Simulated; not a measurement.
# CH4Ge+ (doublet): trial inputs and their diagnosis

3 inputs are run for CH4Ge+ (doublet) as typed; the log has to tell whether the result can be used and what must change.

Computed with an electronic-structure code, Gaussian basis. Level: the settings change from run to run.

16 further runs of the same task are left out: 6 that didn't finish, 10 set aside as unsound or not needed.

## Step 1: The system

The geometry is a PBE0/def2-TZVP stationary point (not a proven minimum) of the parent state, kept for this charge and spin. No spin-orbit coupling is included. The filled d shell of Ge may be among the frozen orbitals whatever the setting's name suggests; the logs give the count.

6 atoms, charge 1, spin multiplicity 2.

Atoms are counted from 1 here; the program's logs count them from 0.

Bond lengths: Ge1–C2 1.963 Å, Ge1–H3 1.544 Å, Ge1–H4 1.540 Å, Ge1–H5 1.540 Å, C2–H6 1.109 Å. Angles: C2–Ge1–H3 120.4°, C2–Ge1–H4 104.4°, C2–Ge1–H5 104.4°, H3–Ge1–H4 109.4°, H3–Ge1–H5 109.4°, H4–Ge1–H5 108.2°, Ge1–C2–H6 108.7°.

## Step 2: Attempt 1

in.yaml reads:

```yaml
crystal:
  periodic: [false, false, false]
  atoms:
    - {symbol: Ge, position_ang: [0.000000, 0.014339, 0.274342]}
    - {symbol: C, position_ang: [0.000000, -0.148650, -1.681807]}
    - {symbol: H, position_ang: [0.000002, 1.406130, 0.943111]}
    - {symbol: H, position_ang: [1.247538, -0.768698, 0.724686]}
    - {symbol: H, position_ang: [-1.247540, -0.768695, 0.724686]}
    - {symbol: H, position_ang: [0.000001, 0.869212, -2.123146]}
basis:
  gaussian: {orbitals: 6-31G}
total_charge: 1
magnetization: {spin_polarized: false, initial_magnetization: 1}
correlation: {method: ccsdt_q, electrons: outside_noble_gas}
charge: 1
output: {forces: true}
```

Command:

```
$ dft run in.yaml --threads 1 --pin off --events-out ev --progress --plain --max-ram 2393MiB
```

Output:

```text
Error: YAML parse error: error: line 15 column 1: unknown field `charge`, expected one of crystal, accuracy, basis, kpoints, hamiltonian, magnetization, projection, total_charge, correlation, batch, efield, external_charges, scf, relax, neb, saddle, md, ramp, phonons, dielectric, real_time, elastic, magnetic_configurations, gw, evaluate, workflow, output, checkpoint, execution
  --> <input>:15:1
   |
13 | magnetization: {spin_polarized: false, initial_magnetization: 1}
14 | correlation: {method: ccsdt_q, electrons: outside_noble_gas}
15 | charge: 1
   | ^ unknown field `charge`, expected one of crystal, accuracy, basis, kpoints, hamiltonian, magnetization, projection, total_charge, correlation, batch, efield, external_charges, scf, relax, neb, saddle, md, ramp, phonons, dielectric, real_time, elastic, magnetic_configurations, gw, evaluate, workflow, output, checkpoint, execution
16 | output: {forces: true}
   |
```

Wall time 0.03 s (1 thread of Arm Neoverse V2, shared host).

What is wrong: The run was refused. The input holds a key that the program doesn't read here. Cure: remove it or spell it as the reference does.

## Step 3: Attempt 2

in.yaml reads:

```yaml
crystal:
  periodic: [false, false, false]
  atoms:
    - {symbol: Ge, position_ang: [0.000000, 0.014339, 0.274342]}
    - {symbol: C, position_ang: [0.000000, -0.148650, -1.681807]}
    - {symbol: H, position_ang: [0.000002, 1.406130, 0.943111]}
    - {symbol: H, position_ang: [1.247538, -0.768698, 0.724686]}
    - {symbol: H, position_ang: [-1.247540, -0.768695, 0.724686]}
    - {symbol: H, position_ang: [0.000001, 0.869212, -2.123146]}
basis:
  gaussian: {orbitals: cc-pVDZ}
total_charge: 1
magnetization: {spin_polarized: false, initial_magnetization: 1}
correlation: {method: full_ci, electrons: valence}
accuracy: high
scf: {lower_state_search: full}
```

The command is unchanged.

Output:

```text
Error: YAML parse error: error: line 14 column 23: unknown variant `full_ci`, expected one of mp2, rpa, ccsd, ccsd_t, bccd, bccd_t, ccsdt, ccsdt_q, ccsdt_q_b, ccsdtq, fci, sc_nevpt2, fic_nevpt4_sd, fic_mrcisd_q, fic_mrcisd_q_relaxed
  --> <input>:14:23
   |
12 | total_charge: 1
13 | magnetization: {spin_polarized: false, initial_magnetization: 1}
14 | correlation: {method: full_ci, electrons: valence}
   |                       ^ unknown variant `full_ci`, expected one of mp2, rpa, ccsd, ccsd_t, bccd, bccd_t, ccsdt, ccsdt_q, ccsdt_q_b, ccsdtq, fci, sc_nevpt2, fic_nevpt4_sd, fic_mrcisd_q, fic_mrcisd_q_relaxed
15 | accuracy: high
16 | scf: {lower_state_search: full}
   |
```

Wall time 0.03 s (1 thread of Arm Neoverse V2, shared host).

Diagnosis: The run was refused. The method's name isn't one that the program knows. Fix: name one from the list in the message.

## Step 4: Attempt 3

in.yaml reads:

```yaml
crystal:
  periodic: [false, false, false]
  atoms:
    - {symbol: Ge, position_ang: [0.000000, 0.014339, 0.274342]}
    - {symbol: C, position_ang: [0.000000, -0.148650, -1.681807]}
    - {symbol: H, position_ang: [0.000002, 1.406130, 0.943111]}
    - {symbol: H, position_ang: [1.247538, -0.768698, 0.724686]}
    - {symbol: H, position_ang: [-1.247540, -0.768695, 0.724686]}
    - {symbol: H, position_ang: [0.000001, 0.869212, -2.123146]}
basis:
  gaussian: {orbitals: 6-31G}
total_charge: 1
magnetization: {spin_polarized: false, initial_magnetization: 1}
correlation: {method: sc_nevpt2, electrons: outside_noble_gas}
accuracy: high
```

Launched as before.

Output:

```text
Error: this correlation method needs an active space: name one as the reference
```

Wall time 0.03 s (1 thread of Arm Neoverse V2, shared host).

What is wrong: The run was refused. This method needs an active space and has none. Fix: add an active_space block.

## Step 5: Summary

| attempt | level | ended | cause | time |
| --- | --- | --- | --- | --- |
| 1 | CCSDT(Q) on ROHF/6-31G | refused | the input holds a key that the program doesn't read here | 0.03 s |
| 2 | 'full_ci'/cc-pVDZ | refused | the method's name isn't one that the program knows | 0.03 s |
| 3 | 'sc_nevpt2'/6-31G | refused | this method needs an active space and has none | 0.03 s |

3 refused.
